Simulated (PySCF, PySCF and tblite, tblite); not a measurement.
# C7H9NO2: conformers and averaged spectra

Which conformers does C7H9NO2 (`C=C(C#CC(N)=O)COC`) populate, and what do their averaged NMR parameters look like?

Computed with tblite 0.8.0 (tight binding) and PySCF 2.14.0 (DFT, with response routines of our own); each step states its level. Atoms count from 0 throughout.

### Step 1. The molecule as given

19 atoms, charge 0, multiplicity 1; geometry from: MMFF94s geometry.

Bonds of the start (Å): C0–C1 1.36, C0–H10 1.07, C0–H11 1.10, C1–C2 1.41, C1–C7 1.51, C2–C3 1.21, C3–C4 1.44, C4–N5 1.36, C4–O6 1.22, C7–H14 1.09, C7–H15 1.09, C7–O8 1.42, C9–H16 1.10, C9–H17 1.09, C9–H18 1.09, N5–H12 1.01, N5–H13 1.00, O8–C9 1.42.

### Step 2. GFN2-xTB relaxation, conformer 1

What the job is given:

```
{"job": {"xc": "GFN2-xTB", "basis": "xTB", "kind": "relax"}, "charge": 0, "multiplicity": 1}
C      1.118500    -2.190300    -0.159100
C      0.682000    -0.956900    -0.517400
C     -0.705300    -0.691600    -0.484700
C     -1.890000    -0.429800    -0.476200
C     -3.291400    -0.111400    -0.430600
N     -3.594200     1.208900    -0.301600
O     -4.142100    -0.976500    -0.537300
C      1.649200     0.131800    -0.933300
O      1.531700     1.281400    -0.104300
C      2.220400     1.146100     1.130200
H      2.160100    -2.450400    -0.164400
H      0.408200    -2.967700     0.143800
H     -2.875000     1.915500    -0.210300
H     -4.557600     1.478000    -0.276700
H      2.681600    -0.206200    -0.963700
H      1.383800     0.438900    -1.945000
H      3.292100     0.982900     0.949700
H      2.109400     2.072500     1.688100
H      1.808600     0.334200     1.729800
```

The run is started by

```console
$ OMP_NUM_THREADS=1 python ens_run.py task.json out
```

One launch serves the whole session.

Output:

```text
step      E/eV     max force
  0    -830.69696    1.801
  1    -830.73058    1.625
  2    -830.75019    1.328
  3    -830.76103    0.777
  4    -830.77129    0.222
  5    -830.77881    0.326
  6    -830.78364    0.387
  7    -830.78615    0.201
  8    -830.78786    0.175
  9    -830.78953    0.144
 10    -830.79024    0.101
 11    -830.79066    0.056
 12    -830.79107    0.069
 13    -830.79166    0.113
 14    -830.79224    0.097
 15    -830.79268    0.051
 16    -830.79300    0.038
 17    -830.79300    0.038
 18    -830.79314    0.037
 19    -830.79355    0.062
 20    -830.79367    0.169
 21    -830.79392    0.060
 22    -830.79412    0.077
 23    -830.79442    0.088
 24    -830.79463    0.040
 25    -830.79494    0.053
 26    -830.79530    0.092
 27    -830.79580    0.100
 28    -830.79634    0.064
 29    -830.79684    0.055
 30    -830.79727    0.057
 31    -830.79778    0.082
 32    -830.79846    0.084
 33    -830.79928    0.081
 34    -830.80002    0.058
 35    -830.80053    0.051
 36    -830.80087    0.044
 37    -830.80109    0.036
 38    -830.80126    0.035
 39    -830.80142    0.036
 40    -830.80159    0.039
 41    -830.80176    0.033
 42    -830.80190    0.024
 43    -830.80202    0.024
 44    -830.80215    0.028
 45    -830.80228    0.032
 46    -830.80243    0.031
 47    -830.80260    0.030
 48    -830.80280    0.045
 49    -830.80301    0.042
 50    -830.80316    0.025
 51    -830.80325    0.023
 52    -830.80331    0.020
 53    -830.80337    0.021
 54    -830.80342    0.021
 55    -830.80347    0.022
 56    -830.80354    0.021
 57    -830.80364    0.030
 58    -830.80378    0.032
 59    -830.80393    0.028
 60    -830.80407    0.028
 61    -830.80422    0.028
 62    -830.80437    0.033
 63    -830.80452    0.026
 64    -830.80460    0.019
 65    -830.80464    0.014
 66    -830.80468    0.014
 67    -830.80471    0.013
 68    -830.80473    0.015
 69    -830.80476    0.013
 70    -830.80478    0.014
 71    -830.80481    0.013
 72    -830.80485    0.013
 73    -830.80488    0.013
 74    -830.80492    0.015
 75    -830.80497    0.020
 76    -830.80502    0.019
 77    -830.80507    0.017
 78    -830.80512    0.017
 79    -830.80516    0.016
 80    -830.80519    0.012
 81    -830.80522    0.011
 82    -830.80525    0.012
 83    -830.80528    0.015
 84    -830.80532    0.016
 85    -830.80536    0.019
 86    -830.80541    0.029
 87    -830.80547    0.048
 88    -830.80555    0.038
 89    -830.80565    0.030
 90    -830.80573    0.023
 91    -830.80581    0.027
 92    -830.80591    0.024
 93    -830.80603    0.024
 94    -830.80612    0.019
 95    -830.80620    0.024
 96    -830.80630    0.023
 97    -830.80641    0.021
 98    -830.80652    0.023
 99    -830.80665    0.031
100    -830.80683    0.036
101    -830.80706    0.036
102    -830.80729    0.043
103    -830.80750    0.040
104    -830.80775    0.040
105    -830.80799    0.035
106    -830.80827    0.037
107    -830.80861    0.040
108    -830.80885    0.037
109    -830.80908    0.041
110    -830.80934    0.033
111    -830.80959    0.053
112    -830.80986    0.036
113    -830.81006    0.022
114    -830.81020    0.028
115    -830.81026    0.023
116    -830.81035    0.026
117    -830.81041    0.023
118    -830.81047    0.019
119    -830.81054    0.021
120    -830.81061    0.016
121    -830.81069    0.028
122    -830.81076    0.024
123    -830.81085    0.022
124    -830.81094    0.026
125    -830.81106    0.020
126    -830.81116    0.023
127    -830.81126    0.017
128    -830.81134    0.020
129    -830.81143    0.026
130    -830.81157    0.040
131    -830.81173    0.033
132    -830.81186    0.025
133    -830.81195    0.021
134    -830.81203    0.021
135    -830.81211    0.021
136    -830.81217    0.018
137    -830.81222    0.017
138    -830.81226    0.016
139    -830.81231    0.015
140    -830.81236    0.012
141    -830.81239    0.012
142    -830.81242    0.015
143    -830.81245    0.014
144    -830.81247    0.014
145    -830.81249    0.010
146    -830.81250    0.007
147    -830.81252    0.007
148    -830.81253    0.006
149    -830.81253    0.003
```

It took 3.1 s on 1 thread of Intel Xeon at 2.50GHz, shared host.

Gain 0.116 eV; displacement 0.38 Å root mean square.

**GFN2-xTB relaxation, conformer 2**

What the job is given:

```
{"job": {"xc": "GFN2-xTB", "basis": "xTB", "kind": "relax"}, "charge": 0, "multiplicity": 1}
C     -0.345700     1.476800     1.263600
C     -0.301200     0.654500     0.199100
C      0.909600    -0.109100     0.012500
C      1.900400    -0.739400    -0.174700
C      3.098500    -1.518000    -0.370000
N      4.264000    -0.905200    -0.053500
O      3.045300    -2.647800    -0.830500
C     -1.421400     0.463600    -0.778700
O     -2.658600     1.016900    -0.331300
C     -3.447600     0.085300     0.409500
H     -1.240200     2.080100     1.455700
H      0.470300     1.585100     1.959100
H      5.122900    -1.416200    -0.178200
H      4.304500     0.033900     0.314700
H     -1.165200     0.986800    -1.709100
H     -1.562900    -0.600500    -1.019200
H     -3.742600    -0.744700    -0.232700
H     -2.894300    -0.291500     1.274300
H     -4.345800     0.598500     0.761800
```

Output:

```text
step      E/eV     max force
  0    -830.67563    2.885
  1    -830.60598    5.170
  2    -830.74921    0.417
  3    -830.75567    0.501
  4    -830.76279    0.264
  5    -830.77039    0.226
  6    -830.77216    0.184
  7    -830.77413    0.109
  8    -830.77573    0.092
  9    -830.77685    0.085
 10    -830.77764    0.072
 11    -830.77825    0.059
 12    -830.77896    0.069
 13    -830.77984    0.105
 14    -830.78074    0.106
 15    -830.78150    0.074
 16    -830.78217    0.059
 17    -830.78285    0.073
 18    -830.78356    0.077
 19    -830.78429    0.062
 20    -830.78501    0.064
 21    -830.78573    0.059
 22    -830.78645    0.058
 23    -830.78717    0.055
 24    -830.78790    0.064
 25    -830.78865    0.071
 26    -830.78939    0.056
 27    -830.79006    0.053
 28    -830.79065    0.054
 29    -830.79119    0.068
 30    -830.79172    0.068
 31    -830.79223    0.056
 32    -830.79274    0.055
 33    -830.79326    0.052
 34    -830.79377    0.065
 35    -830.79420    0.055
 36    -830.79453    0.052
 37    -830.79477    0.038
 38    -830.79477    0.038
 39    -830.79487    0.029
 40    -830.79504    0.039
 41    -830.79509    0.039
 42    -830.79516    0.053
 43    -830.79530    0.029
 44    -830.79537    0.028
 45    -830.79547    0.031
 46    -830.79556    0.031
 47    -830.79570    0.033
 48    -830.79587    0.033
 49    -830.79603    0.032
 50    -830.79616    0.029
 51    -830.79629    0.030
 52    -830.79641    0.023
 53    -830.79649    0.022
 54    -830.79656    0.023
 55    -830.79663    0.024
 56    -830.79670    0.027
 57    -830.79676    0.017
 58    -830.79681    0.015
 59    -830.79687    0.025
 60    -830.79694    0.030
 61    -830.79703    0.027
 62    -830.79711    0.021
 63    -830.79717    0.019
 64    -830.79724    0.022
 65    -830.79733    0.031
 66    -830.79744    0.028
 67    -830.79755    0.031
 68    -830.79763    0.028
 69    -830.79772    0.021
 70    -830.79781    0.024
 71    -830.79792    0.025
 72    -830.79802    0.022
 73    -830.79811    0.026
 74    -830.79822    0.028
 75    -830.79835    0.029
 76    -830.79848    0.026
 77    -830.79858    0.024
 78    -830.79867    0.028
 79    -830.79878    0.029
 80    -830.79888    0.023
 81    -830.79896    0.020
 82    -830.79901    0.019
 83    -830.79906    0.017
 84    -830.79910    0.017
 85    -830.79914    0.016
 86    -830.79917    0.010
 87    -830.79920    0.010
 88    -830.79922    0.012
 89    -830.79925    0.013
 90    -830.79929    0.015
 91    -830.79932    0.013
 92    -830.79936    0.015
 93    -830.79939    0.016
 94    -830.79943    0.021
 95    -830.79947    0.022
 96    -830.79951    0.018
 97    -830.79958    0.019
 98    -830.79965    0.021
 99    -830.79974    0.025
100    -830.79983    0.030
101    -830.79992    0.027
102    -830.80002    0.028
103    -830.80010    0.027
104    -830.80017    0.022
105    -830.80024    0.052
106    -830.80029    0.082
107    -830.80037    0.030
108    -830.80047    0.048
109    -830.80053    0.033
110    -830.80061    0.025
111    -830.80067    0.018
112    -830.80070    0.016
113    -830.80072    0.014
114    -830.80075    0.019
115    -830.80079    0.016
116    -830.80081    0.013
117    -830.80083    0.012
118    -830.80086    0.015
119    -830.80090    0.020
120    -830.80096    0.023
121    -830.80102    0.017
122    -830.80106    0.016
123    -830.80110    0.016
124    -830.80113    0.017
125    -830.80116    0.014
126    -830.80117    0.010
127    -830.80119    0.010
128    -830.80121    0.013
129    -830.80124    0.019
130    -830.80128    0.020
131    -830.80133    0.025
132    -830.80138    0.021
133    -830.80144    0.020
134    -830.80149    0.021
135    -830.80153    0.016
136    -830.80155    0.014
137    -830.80157    0.014
138    -830.80159    0.010
139    -830.80161    0.009
140    -830.80161    0.009
141    -830.80162    0.006
142    -830.80163    0.007
143    -830.80163    0.004
144    -830.80164    0.005
145    -830.80164    0.004
```

It took 3.1 s on 1 thread of Intel Xeon at 2.50GHz, shared host.

The energy fell by 0.126 eV, and the atoms moved 0.24 Å (root mean square).

### Step 3. GFN2-xTB relaxation, conformer 3

What the job is given:

```
{"job": {"xc": "GFN2-xTB", "basis": "xTB", "kind": "relax"}, "charge": 0, "multiplicity": 1}
C     -1.109400    -1.289800    -2.061700
C     -0.865000    -0.835200    -0.830200
C      0.489200    -0.476100    -0.488200
C      1.602500    -0.151400    -0.211400
C      2.944600     0.222300     0.155300
N      3.690000     0.761400    -0.853400
O      3.365500     0.070700     1.281100
C     -1.925300    -0.765000     0.247500
O     -2.389700     0.569800     0.394500
C     -1.837500     1.225100     1.528000
H     -2.122600    -1.587700    -2.355700
H     -0.347100    -1.356400    -2.816900
H      3.327700     0.892200    -1.774000
H      4.645400     1.042300    -0.639800
H     -2.802300    -1.360400    -0.054900
H     -1.580500    -1.189200     1.205400
H     -2.229800     2.247400     1.565900
H     -2.120300     0.702600     2.444200
H     -0.745100     1.286600     1.451500
```

Output:

```text
step      E/eV     max force
  0    -830.65338    2.542
  1    -830.61149    4.392
  2    -830.71081    0.392
  3    -830.71920    0.237
  4    -830.72760    0.279
  5    -830.73221    0.174
  6    -830.73396    0.146
  7    -830.73615    0.120
  8    -830.73746    0.095
  9    -830.73821    0.071
 10    -830.73868    0.070
 11    -830.73916    0.061
 12    -830.73989    0.075
 13    -830.74074    0.074
 14    -830.74161    0.071
 15    -830.74236    0.070
 16    -830.74303    0.053
 17    -830.74370    0.060
 18    -830.74437    0.059
 19    -830.74503    0.063
 20    -830.74574    0.065
 21    -830.74657    0.079
 22    -830.74753    0.083
 23    -830.74852    0.067
 24    -830.74958    0.072
 25    -830.75082    0.088
 26    -830.75225    0.094
 27    -830.75373    0.092
 28    -830.75506    0.072
 29    -830.75616    0.067
 30    -830.75720    0.077
 31    -830.75831    0.084
 32    -830.75949    0.085
 33    -830.76060    0.058
 34    -830.76152    0.059
 35    -830.76222    0.053
 36    -830.76283    0.063
 37    -830.76345    0.054
 38    -830.76409    0.070
 39    -830.76473    0.061
 40    -830.76534    0.051
 41    -830.76585    0.048
 42    -830.76624    0.073
 43    -830.76677    0.069
 44    -830.76756    0.080
 45    -830.76831    0.107
 46    -830.76919    0.100
 47    -830.77020    0.069
 48    -830.77120    0.054
 49    -830.77199    0.056
 50    -830.77255    0.050
 51    -830.77301    0.042
 52    -830.77339    0.035
 53    -830.77339    0.035
 54    -830.77353    0.032
 55    -830.77374    0.117
 56    -830.77380    0.144
 57    -830.77395    0.051
 58    -830.77410    0.041
 59    -830.77428    0.082
 60    -830.77447    0.072
 61    -830.77470    0.038
 62    -830.77501    0.062
 63    -830.77533    0.076
 64    -830.77557    0.052
 65    -830.77575    0.034
 66    -830.77597    0.061
 67    -830.77622    0.069
 68    -830.77638    0.050
 69    -830.77648    0.022
 70    -830.77658    0.039
 71    -830.77669    0.050
 72    -830.77681    0.040
 73    -830.77693    0.033
 74    -830.77705    0.032
 75    -830.77718    0.050
 76    -830.77731    0.043
 77    -830.77742    0.024
 78    -830.77753    0.030
 79    -830.77765    0.049
 80    -830.77778    0.049
 81    -830.77789    0.029
 82    -830.77798    0.033
 83    -830.77807    0.033
 84    -830.77818    0.045
 85    -830.77831    0.038
 86    -830.77846    0.030
 87    -830.77860    0.030
 88    -830.77874    0.043
 89    -830.77888    0.040
 90    -830.77906    0.034
 91    -830.77928    0.041
 92    -830.77957    0.068
 93    -830.77986    0.074
 94    -830.78014    0.053
 95    -830.78042    0.047
 96    -830.78076    0.054
 97    -830.78118    0.089
 98    -830.78151    0.091
 99    -830.78159    0.069
100    -830.78208    0.034
101    -830.78225    0.027
102    -830.78244    0.037
103    -830.78258    0.042
104    -830.78276    0.029
105    -830.78297    0.036
106    -830.78324    0.054
107    -830.78346    0.065
108    -830.78362    0.060
109    -830.78381    0.035
110    -830.78399    0.039
111    -830.78416    0.052
112    -830.78438    0.045
113    -830.78453    0.028
114    -830.78462    0.027
115    -830.78471    0.028
116    -830.78479    0.032
117    -830.78487    0.031
118    -830.78496    0.031
119    -830.78507    0.043
120    -830.78524    0.033
121    -830.78543    0.113
122    -830.78565    0.035
123    -830.78586    0.035
124    -830.78598    0.044
125    -830.78608    0.032
126    -830.78623    0.023
127    -830.78633    0.030
128    -830.78639    0.026
129    -830.78644    0.016
130    -830.78651    0.022
131    -830.78657    0.025
132    -830.78664    0.028
133    -830.78670    0.016
134    -830.78676    0.021
135    -830.78684    0.037
136    -830.78693    0.045
137    -830.78703    0.036
138    -830.78711    0.020
139    -830.78716    0.018
140    -830.78721    0.020
141    -830.78726    0.019
142    -830.78731    0.018
143    -830.78735    0.015
144    -830.78738    0.017
145    -830.78742    0.015
146    -830.78745    0.017
147    -830.78749    0.015
148    -830.78752    0.014
149    -830.78756    0.017
150    -830.78760    0.017
151    -830.78763    0.016
152    -830.78767    0.015
153    -830.78770    0.012
154    -830.78774    0.015
155    -830.78779    0.017
156    -830.78783    0.017
157    -830.78787    0.012
158    -830.78790    0.011
159    -830.78792    0.009
160    -830.78794    0.009
161    -830.78795    0.008
162    -830.78796    0.007
163    -830.78798    0.010
164    -830.78800    0.013
165    -830.78803    0.012
166    -830.78805    0.012
167    -830.78809    0.015
168    -830.78815    0.020
169    -830.78823    0.025
170    -830.78831    0.023
171    -830.78840    0.021
172    -830.78850    0.020
173    -830.78861    0.027
174    -830.78874    0.034
175    -830.78885    0.026
176    -830.78893    0.019
177    -830.78900    0.020
178    -830.78906    0.020
179    -830.78912    0.021
180    -830.78916    0.019
181    -830.78920    0.016
182    -830.78924    0.018
183    -830.78930    0.022
184    -830.78935    0.033
185    -830.78938    0.041
186    -830.78941    0.020
187    -830.78943    0.011
188    -830.78945    0.008
189    -830.78947    0.011
190    -830.78948    0.011
191    -830.78949    0.008
192    -830.78950    0.010
193    -830.78951    0.010
194    -830.78953    0.009
195    -830.78954    0.008
196    -830.78954    0.010
197    -830.78955    0.007
198    -830.78955    0.005
199    -830.78956    0.003
```

It took 4 s on 1 thread of Intel Xeon at 2.50GHz, shared host.

Gain 0.136 eV; displacement 0.44 Å root mean square.

**GFN2-xTB relaxation, conformer 4**

What the job is given:

```
{"job": {"xc": "GFN2-xTB", "basis": "xTB", "kind": "relax"}, "charge": 0, "multiplicity": 1}
C      0.277300     1.847600    -0.533400
C      0.227200     0.612900    -0.030500
C     -1.035400     0.036900     0.284900
C     -2.112000    -0.440900     0.531500
C     -3.389000    -1.038600     0.858200
N     -4.484800    -0.269100     0.592000
O     -3.460600    -2.160500     1.313500
C      1.466500    -0.229000     0.262500
O      2.667100     0.453900    -0.089300
C      3.808200    -0.335900     0.176600
H      1.209400     2.326100    -0.781400
H     -0.637300     2.420500    -0.717200
H     -5.395600    -0.651100     0.811800
H     -4.399900     0.660500     0.206300
H      1.487100    -0.476000     1.327600
H      1.398200    -1.160500    -0.311500
H      4.699100     0.243300    -0.108500
H      3.877100    -0.579500     1.237900
H      3.787900    -1.251400    -0.414300
```

Output:

```text
step      E/eV     max force
  0    -830.71867    0.761
  1    -830.73280    1.508
  2    -830.74440    0.670
  3    -830.75324    0.279
  4    -830.75849    0.205
  5    -830.76221    0.199
  6    -830.76438    0.150
  7    -830.76674    0.164
  8    -830.76918    0.181
  9    -830.77112    0.172
 10    -830.77223    0.110
 11    -830.77301    0.097
 12    -830.77398    0.118
 13    -830.77494    0.114
 14    -830.77568    0.092
 15    -830.77623    0.060
 16    -830.77673    0.073
 17    -830.77719    0.055
 18    -830.77757    0.059
 19    -830.77792    0.057
 20    -830.77831    0.056
 21    -830.77874    0.054
 22    -830.77911    0.042
 23    -830.77936    0.035
 24    -830.77936    0.035
 25    -830.77947    0.032
 26    -830.77961    0.141
 27    -830.77968    0.107
 28    -830.77976    0.028
 29    -830.77979    0.016
 30    -830.77985    0.043
 31    -830.77989    0.025
 32    -830.77991    0.016
 33    -830.77994    0.024
 34    -830.77997    0.030
 35    -830.78000    0.015
 36    -830.78003    0.012
 37    -830.78006    0.024
 38    -830.78009    0.028
 39    -830.78012    0.021
 40    -830.78015    0.016
 41    -830.78018    0.025
 42    -830.78021    0.028
 43    -830.78024    0.019
 44    -830.78027    0.011
 45    -830.78031    0.024
 46    -830.78036    0.036
 47    -830.78041    0.034
 48    -830.78047    0.019
 49    -830.78053    0.017
 50    -830.78059    0.030
 51    -830.78064    0.031
 52    -830.78067    0.019
 53    -830.78070    0.014
 54    -830.78073    0.025
 55    -830.78078    0.030
 56    -830.78082    0.025
 57    -830.78087    0.016
 58    -830.78091    0.025
 59    -830.78096    0.034
 60    -830.78101    0.029
 61    -830.78104    0.013
 62    -830.78105    0.011
 63    -830.78107    0.020
 64    -830.78110    0.028
 65    -830.78114    0.026
 66    -830.78118    0.018
 67    -830.78121    0.014
 68    -830.78124    0.019
 69    -830.78126    0.023
 70    -830.78128    0.017
 71    -830.78130    0.008
 72    -830.78130    0.005
 73    -830.78131    0.005
 74    -830.78131    0.004
 75    -830.78131    0.004
```

Run time: 1.7 s. Hardware: 1 thread of Intel Xeon at 2.50GHz, shared host.

Gain 0.063 eV; displacement 0.08 Å root mean square.

(Part 1 of 3 ends here.)
